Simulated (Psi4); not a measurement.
# C3H3BN2 (SMILES CB(C#N)C#N): wB97X/def2-SVP

Aim: the energy change on altering one bond length of C3H3BN2 at wB97X/def2-SVP, from 2 runs. 

Program for the calculation: Psi4 1.11.

1 further run of the same task is left out (set aside as unsound or not needed).

### 1 The molecule

C3H3BN2: 9 atoms, total charge 0, spin state singlet. As SMILES, `CB(C#N)C#N`. The coordinates come from a PBE0-D4/def2-TZVP relaxation.

Bond lengths: C1–B2 1.544 Å, B2–C3 1.532 Å, C3–N4 1.152 Å, B2–C5 1.532 Å, C5–N6 1.152 Å, C1–H7 1.102 Å, C1–H8 1.090 Å, C1–H9 1.090 Å. Some angles: C1–B2–C3 121.5°, C1–B2–C5 121.5°, C3–B2–C5 116.9°, B2–C3–N4 178.2°, B2–C5–N6 178.3°, B2–C1–H7 105.6°, B2–C1–H8 113.4°, B2–C1–H9 113.5°, H7–C1–H8 106.3°, H7–C1–H9 106.4°.

### 2 Energy and forces at wB97X/def2-SVP

File input.dat:

```
memory 1600 MB

molecule molecule1 {
  0 1
  C     -0.74455209    -1.09774191     1.86175818
  B      0.30519077     0.29933262    -0.47432126
  C      1.56469323    -1.13194595    -2.65336445
  N      2.50842246    -2.26483676    -4.25623015
  C      0.04195192     3.16774790    -0.76817367
  N     -0.17914604     5.32846075    -0.92709964
  H     -2.70967829    -1.59436193     1.37987802
  H      0.22053104    -2.87484035     2.25652197
  H     -0.84036121     0.08088028     3.54890566
  units au
  symmetry c1
}

set globals {
  basis                def2-SVP
  puream               true
  e_convergence        1e-09
  d_convergence        1e-08
  scf_type             pk
  dft_radial_points    99
  dft_spherical_points 590
}

e_tot = gradient("wb97x")
```

On the command line:

```console
$ psi4 -n 1 input.dat output.dat
```

output.dat:

```text
[...]
  Running in c1 symmetry.
[...]
  Nuclear repulsion =  159.292905466644982
[...]
  Multiplicity = 1
[...]
  Nalpha       = 20
  Nbeta        = 20
[...]
    Number of basis functions: 99
[...]
   @RKS iter   1:  -250.04581838553997   -1.34262e+00   5.55465e-03 ADIIS/DIIS
[...]
   @RKS iter  13:  -250.20101786401915   -5.54223e-12   2.89311e-09 DIIS
[...]
    Orbital Energies [Eh]
    ---------------------
    Doubly Occupied:
       1A    -14.442301     2A    -14.442277     3A    -10.318205
       4A    -10.318141     5A    -10.294754     6A     -6.946866
       7A     -1.053178     8A     -1.049683     9A     -0.880557
      10A     -0.760165    11A     -0.660693    12A     -0.557742
      13A     -0.544692    14A     -0.540269    15A     -0.503767
      16A     -0.494202    17A     -0.493575    18A     -0.476317
      19A     -0.468638    20A     -0.463828
[...]
  @RKS Final Energy:  -250.20101786401915
   => Energetics <=
    Nuclear Repulsion Energy =            159.2929054666449815
    One-Electron Energy =                -651.2715907304159373
    Two-Electron Energy =                 266.2403171744368251
    DFT Exchange-Correlation Energy =     -24.4626497746850333
    Empirical Dispersion Energy =           0.0000000000000000
    VV10 Nonlocal Energy =                  0.0000000000000000
    Total Energy =                       -250.2010178640191498
[...]
 Multipole Moments:
 ------------------------------------------------------------------------------------
     Multipole            Electronic (a.u.)      Nuclear  (a.u.)        Total (a.u.)
 ------------------------------------------------------------------------------------
 L = 1.  Multiply by 2.5417464519 to convert [e a0] to [Debye]
 Dipole X            :          1.8249362           -2.3491844           -0.5242483
 Dipole Y            :          2.3235741           -2.9990612           -0.6754871
 Dipole Z            :         -3.8182439            4.9336551            1.1154111
 Magnitude           :                                                    1.4054398
[...]
  -Total Gradient:
     Atom            X                  Y                   Z
    ------   -----------------  -----------------  -----------------
       1        0.000972881466     0.000532203935    -0.000373531370
       2        0.001367000424     0.002205875052    -0.003976131599
       3        0.001000977387    -0.000672651322    -0.001602639155
       4       -0.005665561015     0.006573511523     0.009708199330
       5        0.000037877893     0.002119843460    -0.000463417242
       6        0.001256819672    -0.013044052807     0.001172300921
       7        0.003767101283     0.000706009140     0.001402077202
       8       -0.002827825718     0.004779668154    -0.001174839357
       9        0.000080818117    -0.003210256414    -0.004675716664
[...]
```

It took 29 s on 1 thread of AMD EPYC 9R45 (Zen 5), shared host; peak memory 0.88 GiB.

### 3 The distorted shape at the same level

File c3h3bn2.xyz:

```xyz
9
C3H3BN2
C     -0.649357    -0.110688     0.880747
B     -0.093857     0.628612    -0.355453
C      0.572643    -0.128788    -1.508553
N      1.072043    -0.728288    -2.356753
C     -0.233157     2.146512    -0.510953
N     -0.350157     3.289912    -0.595053
H     -1.689257    -0.373488     0.625747
H      0.116700    -1.521300     1.194100
H     -0.700057     0.513012     1.773547
```

File job.py:

```python
import psi4

psi4.set_memory(1600000000)
psi4.set_num_threads(1)
psi4.set_output_file('run.log', False)

with open('c3h3bn2.xyz') as f:
    atoms = ''.join(f.readlines()[2:])
geom = psi4.geometry('0 1\n' + atoms + 'symmetry c1')

psi4.set_options({
    'basis': 'def2-SVP',
    'puream': True,
    'e_convergence': 1e-09,
    'd_convergence': 1e-08,
    'scf_type': 'pk',
    'dft_radial_points': 99,
    'dft_spherical_points': 590,
})

e_tot, wfn = psi4.gradient("WB97X", molecule=geom, return_wfn=True)
print('gradient / Eh bohr^-1')
print(e_tot.np.round(6))
print(f'energy = {wfn.energy():.10f} Eh')
for k, v in sorted(psi4.core.scalar_variables().items()):
    print(f'{k:45s} {v:18.10f}')
```

On the command line:

```console
$ python job.py
```

run.log:

```text
[...]
  Running in c1 symmetry.
[...]
  Nuclear repulsion =  157.710641589442361
[...]
  Multiplicity = 1
[...]
  Nalpha       = 20
  Nbeta        = 20
[...]
    Number of basis functions: 99
[...]
   @RKS iter   1:  -249.94415796498745   -1.46227e+00   5.57702e-03 DIIS/ADIIS
[...]
   @RKS iter  13:  -250.12309312757159   -8.41283e-12   4.38858e-09 DIIS
[...]
    Orbital Energies [Eh]
    ---------------------
    Doubly Occupied:
       1A    -14.445477     2A    -14.441564     3A    -10.334387
       4A    -10.321632     5A    -10.317820     6A     -6.950406
       7A     -1.055144     8A     -1.049991     9A     -0.868189
      10A     -0.756319    11A     -0.659005    12A     -0.558650
      13A     -0.548315    14A     -0.506672    15A     -0.504116
      16A     -0.495597    17A     -0.477312    18A     -0.472988
      19A     -0.466924    20A     -0.452902
[...]
  @RKS Final Energy:  -250.12309312757159
   => Energetics <=
    Nuclear Repulsion Energy =            157.7106415894423606
    One-Electron Energy =                -648.0686717814007807
    Two-Electron Energy =                 264.5943633288806041
    DFT Exchange-Correlation Energy =     -24.3594262644937771
    Empirical Dispersion Energy =           0.0000000000000000
    VV10 Nonlocal Energy =                  0.0000000000000000
    Total Energy =                       -250.1230931275715648
[...]
 Multipole Moments:
 ------------------------------------------------------------------------------------
     Multipole            Electronic (a.u.)      Nuclear  (a.u.)        Total (a.u.)
 ------------------------------------------------------------------------------------
 L = 1.  Multiply by 2.5417464519 to convert [e a0] to [Debye]
 Dipole X            :          1.5581603           -2.1159056           -0.5577453
 Dipole Y            :          2.8398947           -3.4286186           -0.5887239
 Dipole Z            :         -3.9387530            5.0290770            1.0903240
 Magnitude           :                                                    1.3588532
[...]
  -Total Gradient:
     Atom            X                  Y                   Z
    ------   -----------------  -----------------  -----------------
       1       -0.037825195388     0.071345078510    -0.014811284053
       2       -0.004730725627     0.008756679263    -0.003186886692
       3        0.002060624630    -0.001011121461    -0.001258087328
       4       -0.005782134350     0.006444608423     0.009680922099
       5        0.000612594738     0.002420367539    -0.002248237808
       6        0.001287000581    -0.013005808278     0.001335039801
       7        0.001620992618     0.008118839182    -0.000236500161
       8        0.046139329569    -0.085005603877     0.018841024628
       9       -0.003391931896     0.001932718392    -0.008106094918
[...]
```

The script printed:

```text
gradient / Eh bohr^-1
[[-0.037825  0.071345 -0.014811]
 [-0.004731  0.008757 -0.003187]
 [ 0.002061 -0.001011 -0.001258]
 [-0.005782  0.006445  0.009681]
 [ 0.000613  0.00242  -0.002248]
 [ 0.001287 -0.013006  0.001335]
 [ 0.001621  0.008119 -0.000237]
 [ 0.046139 -0.085006  0.018841]
 [-0.003392  0.001933 -0.008106]]
energy = -250.1230931276 Eh
CURRENT ENERGY                                   -250.1230931276
CURRENT REFERENCE ENERGY                         -250.1230931276
DD SOLVATION ENERGY                                 0.0000000000
DFT FUNCTIONAL TOTAL ENERGY                      -250.1230931276
DFT TOTAL ENERGY                                 -250.1230931276
DFT VV10 ENERGY                                     0.0000000000
DFT XC ENERGY                                     -24.3594262645
GRID ELECTRONS ALPHA                               19.9999998675
GRID ELECTRONS BETA                                19.9999998675
GRID ELECTRONS TOTAL                               39.9999997350
NUCLEAR REPULSION ENERGY                          157.7106415894
ONE-ELECTRON ENERGY                              -648.0686717814
PCM POLARIZATION ENERGY                             0.0000000000
PE ENERGY                                           0.0000000000
SCF ITERATION ENERGY                             -250.1230931276
SCF ITERATIONS                                     13.0000000000
SCF TOTAL ENERGY                                 -250.1230931276
TWO-ELECTRON ENERGY                               264.5943633289
XC GRID RADIAL POINTS                              99.0000000000
XC GRID SPHERICAL POINTS                          590.0000000000
XC GRID TOTAL POINTS                           497766.0000000000
```

It took 29 s on 1 thread of AMD EPYC 9R45 (Zen 5), shared host; peak memory 0.88 GiB.

### 4 Outcome

At wB97X/def2-SVP:

| quantity | value |
| --- | --- |
| first shape: total energy | -250.20102 Eh |
| first shape: dipole moment | 3.57 D |
| first shape: HOMO energy | -12.62 eV |
| first shape: LUMO energy | -1.42 eV |
| first shape: HOMO–LUMO gap | 11.20 eV |
| first shape: largest force on an atom | 0.677 eV/Å |
| distorted shape: total energy | -250.12309 Eh |
| distorted shape: dipole moment | 3.45 D |
| distorted shape: HOMO energy | -12.32 eV |
| distorted shape: LUMO energy | -1.54 eV |
| distorted shape: HOMO–LUMO gap | 10.79 eV |
| distorted shape: largest force on an atom | 5.067 eV/Å |
| energy change with the C1–H8 bond stretched from 1.090 to 1.635 Å | 2.120 eV |

With the C1–H8 bond stretched from 1.090 to 1.635 Å the energy rises by 2.12 eV (205 kJ/mol). The first shape isn't relaxed at this level, so the change isn't measured from a minimum. The largest force (first shape) is 0.68 eV/Å: the shape isn't a stationary point for this species at this level.
